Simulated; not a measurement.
Task: a single point in a Gaussian basis of ClH₃NNbO₂, SMILES [NH]=[Nb]([OH])([OH])[Cl], with the program's Python interface. Give the script and its output. Settings: r2scan0, def2-SVPD basis, multiplicity 1.

`clh3nnbo2.xyz`
```text
8

N    -1.29440    1.49980    0.18000
Nb   -0.00420    0.20250    0.01120
O     0.74420   -0.19030    1.82990
O    -0.74360   -1.47510   -0.75970
Cl    1.74230    0.97600   -1.46110
H    -1.84470    1.88550   -0.67120
H     1.50680   -0.86560    1.67640
H    -0.01430   -2.08980   -0.86130
```

The script, `energy.py`:
```python
"""Electronic structure of the ClH3NNbO2 molecule."""

import dft as az
import numpy as np

geometry = az.Crystal.molecule_from_extxyz("clh3nnbo2.xyz")

base = geometry.calculation().basis(gaussian="def2-SVPD").functional("r2scan0").forces()
trace = []
result = base.session().plan().execute(on_event=trace.append)
summary = result.report
for event in trace:
    if event["event"] == "mean_field_evaluation" and event["data"]["evaluation"] <= 25:
        print("pass {evaluation:3d}  E = {energy_ev:.6f} eV  gradient {gradient_ev:.1e}".format(**event["data"]))

for key in ("converged", "free_energy_ev", "reference_energy_ev", "n_frozen", "n_occupied", "n_virtual"):
    print(f"{key:22s} {summary[key]}")

field = summary["mean_field"]
print("<S^2> =", round(abs(field["state"]["spin_squared"]), 4), " all-electron relativity setting:", field["relativity"])
print("passes:", field["passes"])
if "symmetry" in field:
    print("occupied orbitals by irrep:", field["symmetry"]["occupied"])

symbols = [site.symbol for site in geometry.cartesian_sites]
forces = np.array(summary["forces_ev_ang"])
print("largest force", round(float(np.linalg.norm(forces, axis=1).max()), 4), "eV/A, rms", round(float(np.sqrt((forces ** 2).mean())), 4))

charges = summary["charge_distribution"]
print("dipole moment", round(4.803205 * float(np.linalg.norm(charges["dipole_moment_e_ang"])), 3), "D")
print("Mulliken:", [(s, round(q, 3)) for s, q in zip(symbols, charges["mulliken_charges_e"])])
```

```console
$ python energy.py
pass   1  E = -19678.996652 eV  gradient 9.6e+01
pass   2  E = -19477.042799 eV  gradient 3.0e+02
pass   3  E = -19693.701089 eV  gradient 3.9e+01
pass   4  E = -19695.122833 eV  gradient 3.2e+01
pass   5  E = -19697.094602 eV  gradient 1.1e+01
pass   6  E = -19697.319683 eV  gradient 3.9e+00
pass   7  E = -19697.348693 eV  gradient 1.6e+00
pass   8  E = -19697.353765 eV  gradient 4.5e-01
pass   9  E = -19697.354069 eV  gradient 1.8e-01
pass  10  E = -19697.353776 eV  gradient 1.7e-01
pass  11  E = -19697.353837 eV  gradient 2.1e-02
pass  12  E = -19697.457240 eV  gradient 1.7e-01
pass  13  E = -19697.457289 eV  gradient 4.3e-02
pass  14  E = -19697.457294 eV  gradient 1.1e-02
pass  15  E = -19697.457294 eV  gradient 2.5e-03
pass  16  E = -19697.457294 eV  gradient 2.7e-03
pass  17  E = -19697.457294 eV  gradient 4.0e-04
pass  18  E = -19697.457294 eV  gradient 1.5e-04
pass  19  E = -19697.457294 eV  gradient 1.2e-04
pass  20  E = -19697.457294 eV  gradient 2.1e-05
pass  21  E = -19697.457294 eV  gradient 2.1e-05
converged              True
free_energy_ev         -19697.45730982701
reference_energy_ev    -19697.45730982701
n_frozen               0
n_occupied             [28, 28]
n_virtual              [123, 123]
<S^2> = 0.0  all-electron relativity setting: none
passes: {'evaluations': 19, 'products': 15}
occupied orbitals by irrep: [{'A': 28}, {'A': 28}]
largest force 3.4445 eV/A, rms 1.4159
dipole moment 2.504 D
Mulliken: [('N', -0.413), ('Nb', 2.036), ('O', -0.772), ('O', -0.71), ('Cl', -0.646), ('H', 0.022), ('H', 0.275), ('H', 0.209)]
```

Reading the output:
- Total energies depend on the basis set; only differences at equal settings carry meaning.
- The geometry is a force-field or estimated start, not a minimum of this method, and the basis set is short of its limit.
- def2 sets replace the cores of elements past krypton by effective core potentials.
- Mulliken charges are unreliable in a basis with diffuse functions.
- Early passes use coarser integrals and grids, so their energies can't be compared with the last.
- Run time: 15 s on 1 thread of Arm Neoverse V2, with other jobs on the host, peak memory 0.47 GiB.
